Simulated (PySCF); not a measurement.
# FeF₆: ligand-field states, part 2 of 2

PySCF 2.14.0. Atoms count from 0. Earlier steps stand in the parts before.

### 6 Ligand-field states: state-averaged CASSCF (axial bond length × 1.1)

Job settings and geometry (Å):

```
{"job": {"kind": "lf", "basis": {"metal": "x2c-TZVPall", "ligand": "x2c-SVPall"}, "nevpt": true, "reuse": true}, "charge": 0, "metal": "Fe", "open_shell": "d2"}
Fe     0.000000     0.000000     0.000000
F      0.000000     0.000000     1.837000
F      0.000000     0.000000    -1.837000
F      1.670000     0.000000     0.000000
F     -1.670000     0.000000     0.000000
F      0.000000     1.670000     0.000000
F     -0.000000    -1.670000     0.000000
```

Level: state-averaged CASSCF of the metal d shell, SC-NEVPT2 on the averaged canonical orbitals, state-interaction spin-orbit coupling.

Log:

```text
basis functions 132, electrons 80, active (2e, 5o)
start from the orbitals of the previous structure
stage 1: DIIS on the effective Fock matrix, level shift 0.30
cycle   1  E = -1866.6715538929  dE = -1.867e+03  max|g| = 2.565e+00
cycle   2  E = -1866.5281427577  dE =  1.434e-01  max|g| = 2.732e-01
cycle   3  E = -1866.3658148976  dE =  1.623e-01  max|g| = 6.309e-01
cycle   4  E = -1866.8645906090  dE = -4.988e-01  max|g| = 3.616e-01
cycle   5  E = -1866.8091509924  dE =  5.544e-02  max|g| = 4.276e-01
cycle   6  E = -1866.2042609371  dE =  6.049e-01  max|g| = 1.207e+00
cycle   7  E = -1865.6665095151  dE =  5.378e-01  max|g| = 1.869e+00
cycle   8  E = -1865.7006413593  dE = -3.413e-02  max|g| = 2.053e+00
cycle   9  E = -1865.8372182532  dE = -1.366e-01  max|g| = 1.938e+00
cycle  10  E = -1865.9345924041  dE = -9.737e-02  max|g| = 1.897e+00
...
cycle  31  E = -1867.1692440787  dE = -1.606e-03  max|g| = 1.632e-02
cycle  32  E = -1867.1697444793  dE = -5.004e-04  max|g| = 3.254e-03
cycle  33  E = -1867.1697720397  dE = -2.756e-05  max|g| = 1.314e-03
cycle  34  E = -1867.1697783295  dE = -6.290e-06  max|g| = 7.600e-04
cycle  35  E = -1867.1697803702  dE = -2.041e-06  max|g| = 4.027e-04
cycle  36  E = -1867.1697809822  dE = -6.119e-07  max|g| = 7.159e-04
cycle  37  E = -1867.1697813233  dE = -3.411e-07  max|g| = 2.412e-04
cycle  38  E = -1867.1697813972  dE = -7.393e-08  max|g| = 4.873e-05
cycle  39  E = -1867.1697814035  dE = -6.231e-09  max|g| = 3.094e-05
cycle  40  E = -1867.1697814050  dE = -1.592e-09  max|g| = 1.098e-05
cycle  41  E = -1867.1697814053  dE = -2.194e-10  max|g| = 9.130e-06
converged average energy = -1867.1697814053

 mult deg   label        CASSCF/cm-1   NEVPT2/cm-1
   3   1   3A2g                0.0           0.0
   3   2   3Eg               124.7         262.8
   1   1   1B1g            15196.8       10619.3
   1   1   1B2g            12720.4       11751.6
   1   1   1A1g            13211.8       11948.0
   1   2   1Eg             12803.6       12056.1
   1   1   1A1g            31753.3       25767.5
   1   1   1A1g            99960.9       28701.5
   3   1   3B2g            28462.1       36456.3
   1   1   1B2g            36648.2       39896.3
   3   2   3Eg             29032.8       41248.1
   3   2   3Eg             39214.7       41258.9
   1   2   1Eg             38485.7       44955.3
   3   1   3A2g            39001.9       47599.0
   1   2   1Eg             44097.5       48382.9
   1   1   1A2g            43981.7       53281.6
   1   1   1B1g            77866.3       55872.7
   3   1   3B1g            65878.5       56850.6
   1   1   1A1g            81105.6       74418.6

spin-orbit levels / cm-1
      0.00  x1  3A2g 0.79 3Eg 0.21
     34.94  x2  3A2g 0.73 3Eg 0.27
    195.61  x1  3Eg 1.00
    200.80  x1  3Eg 1.00
    612.86  x1  3Eg 0.73 3A2g 0.27
    612.87  x1  3Eg 0.73 3A2g 0.27
    707.99  x1  3Eg 1.00
    880.78  x1  3Eg 0.79 3A2g 0.21
  10827.26  x1  1B1g 1.00
  11954.00  x1  1B2g 1.00
  12153.94  x1  1A1g 1.00
  12256.04  x1  1Eg 1.00
  12256.06  x1  1Eg 1.00
  25970.15  x1  1A1g 1.00
  28877.07  x1  1A1g 1.00
  36638.79  x1  3B2g 1.00
  36643.48  x2  3B2g 1.00
  40031.74  x1  1B2g 0.96
  41247.04  x1  3Eg 0.73 3Eg 0.27
  41274.86  x1  3Eg 0.76 3Eg 0.24
  41275.98  x1  3Eg 0.74 3Eg 0.26
  41278.04  x1  3Eg 0.71 3Eg 0.28
  41439.70  x2  3Eg 0.81 3Eg 0.18
  41453.22  x1  3Eg 0.81 3Eg 0.19
  41453.25  x1  3Eg 0.81 3Eg 0.18
  41614.96  x1  3Eg 0.72 3Eg 0.28
  41619.17  x1  3Eg 0.73 3Eg 0.27
  41682.70  x1  3Eg 0.73 3Eg 0.26
  41730.49  x1  3Eg 0.73 3Eg 0.24 1B2g 0.04
  45156.71  x1  1Eg 0.99
```

It took 5.1 s on 1 thread of AMD EPYC 9R45, shared host; peak memory 0.31 GiB.

Warnings kept with the result: an active orbital is not mainly the metal shell.

An active orbital is only 44 % metal, under the run's own bar for a metal shell, so levels, ζ, ground spin and magnetism of this run may not be those of the metal's shell and are not read here.

### 7 Ligand-field states: state-averaged CASSCF (axial bond length × 1.2)

The job, as its differences from that of step 6:

```diff
@@ -2,4 +2,4 @@
 Fe     0.000000     0.000000     0.000000
-F      0.000000     0.000000     1.837000
-F      0.000000     0.000000    -1.837000
+F      0.000000     0.000000     2.004000
+F      0.000000     0.000000    -2.004000
 F      1.670000     0.000000     0.000000
```

Level: state-averaged CASSCF of the metal d shell, SC-NEVPT2 on the averaged canonical orbitals, state-interaction spin-orbit coupling.

Log:

```text
basis functions 132, electrons 80, active (2e, 5o)
start from the orbitals of the previous structure
stage 1: DIIS on the effective Fock matrix, level shift 0.30
cycle   1  E = -1866.2377692815  dE = -1.866e+03  max|g| = 3.536e+00
cycle   2  E = -1866.4792167798  dE = -2.414e-01  max|g| = 3.293e-01
cycle   3  E = -1866.4966103734  dE = -1.739e-02  max|g| = 8.046e-01
cycle   4  E = -1865.0312049600  dE =  1.465e+00  max|g| = 1.581e+00
cycle   5  E = -1863.5511863106  dE =  1.480e+00  max|g| = 2.751e+00
cycle   6  E = -1862.0364536974  dE =  1.515e+00  max|g| = 2.684e+00
cycle   7  E = -1860.5689061605  dE =  1.468e+00  max|g| = 3.756e+00
cycle   8  E = -1859.0210599022  dE =  1.548e+00  max|g| = 4.107e+00
cycle   9  E = -1858.3256005379  dE =  6.955e-01  max|g| = 3.395e+00
cycle  10  E = -1857.5640625547  dE =  7.615e-01  max|g| = 3.429e+00
...
cycle  33  E = -1867.1440936312  dE = -2.348e-06  max|g| = 2.498e-03
cycle  34  E = -1867.1440970037  dE = -3.373e-06  max|g| = 8.659e-04
cycle  35  E = -1867.1440981686  dE = -1.165e-06  max|g| = 7.479e-04
cycle  36  E = -1867.1440985998  dE = -4.313e-07  max|g| = 7.395e-04
cycle  37  E = -1867.1440987561  dE = -1.563e-07  max|g| = 2.005e-04
cycle  38  E = -1867.1440987961  dE = -3.995e-08  max|g| = 2.971e-04
cycle  39  E = -1867.1440988144  dE = -1.830e-08  max|g| = 1.141e-04
cycle  40  E = -1867.1440988192  dE = -4.855e-09  max|g| = 5.129e-05
cycle  41  E = -1867.1440988203  dE = -1.057e-09  max|g| = 2.190e-05
cycle  42  E = -1867.1440988208  dE = -5.136e-10  max|g| = 1.499e-05
cycle  43  E = -1867.1440988209  dE = -1.005e-10  max|g| = 6.870e-06
converged average energy = -1867.1440988209

 mult deg   label        CASSCF/cm-1   NEVPT2/cm-1
   1   1   1A1g                0.0           0.0
   3   2   3Eg           -119019.3      144487.0
   3   1   3A2g          -117676.6      144571.8
   1   1   1B1g          -101624.2      155301.3
   1   1   1B2g          -104392.0      156557.6
   1   2   1Eg           -106035.1      156726.4
   1   1   1A1g          -106711.1      156883.7
   1   1   1A1g           -85616.3      171197.3
   3   1   3B2g           -93732.2      172373.3
   1   1   1B2g           -88045.6      172583.8
   1   2   1Eg            -84590.9      178387.9
   3   2   3Eg            -83460.4      180971.9
   1   1   1B1g           -46217.7      181477.0
   3   2   3Eg            -92240.2      183670.4
   3   1   3B1g           -55192.2      185073.0
   3   1   3A2g           -84090.5      194073.6
   1   2   1Eg            -77843.8      195280.5
   1   1   1A2g           -79066.5      200234.7
   1   1   1A1g           -42365.3      232475.3

spin-orbit levels / cm-1
      0.00  x1  1A1g 1.00
 144216.65  x1  3Eg 1.00
 144220.83  x1  3Eg 1.00
 144265.94  x1  3Eg 0.58 3A2g 0.42
 144265.95  x1  3Eg 0.58 3A2g 0.42
 144277.73  x1  3A2g 0.61 3Eg 0.39
 144736.41  x1  3Eg 1.00
 144779.42  x2  3A2g 0.58 3Eg 0.42
 145004.89  x1  3Eg 0.61 3A2g 0.39
 155309.15  x1  1B1g 1.00
 156561.31  x1  1B2g 1.00
 156724.69  x1  1Eg 1.00
 156724.71  x1  1Eg 1.00
 156890.24  x1  1A1g 1.00
 171196.67  x1  1A1g 1.00
 172355.54  x1  3B2g 1.00
 172359.01  x2  3B2g 1.00
 172566.77  x1  1B2g 1.00
 178372.33  x2  1Eg 0.99
 180861.84  x1  3Eg 0.75 1B1g 0.25
 180866.90  x1  3Eg 1.00
 180877.90  x1  3Eg 1.00
 180990.74  x1  3Eg 0.99
 180990.78  x1  3Eg 0.99
 181067.31  x1  3Eg 0.99
 181696.07  x1  1B1g 0.75 3Eg 0.25
 183548.88  x1  3Eg 0.94 3B1g 0.06
 183623.35  x2  3Eg 0.97 3B1g 0.03
 183642.02  x1  3Eg 0.99
 183728.96  x1  3Eg 1.00
```

Wall time 5.3 s (1 thread of AMD EPYC 9R45, shared host); peak memory 0.31 GiB.

Warnings kept with the result: an active orbital is not mainly the metal shell.

An active orbital is only 31 % metal, under the run's own bar for a metal shell, so levels, ζ, ground spin and magnetism of this run may not be those of the metal's shell and are not read here.

### 8 Summary of results

What follows sums up all 2 parts.

```
           quantity                          value
ligand-field states  no level gives a usable value
```

**Reading.** Steps 2, 3, 4, 5, 6, 7 are set aside: its active space failed the test for the metal's shell.
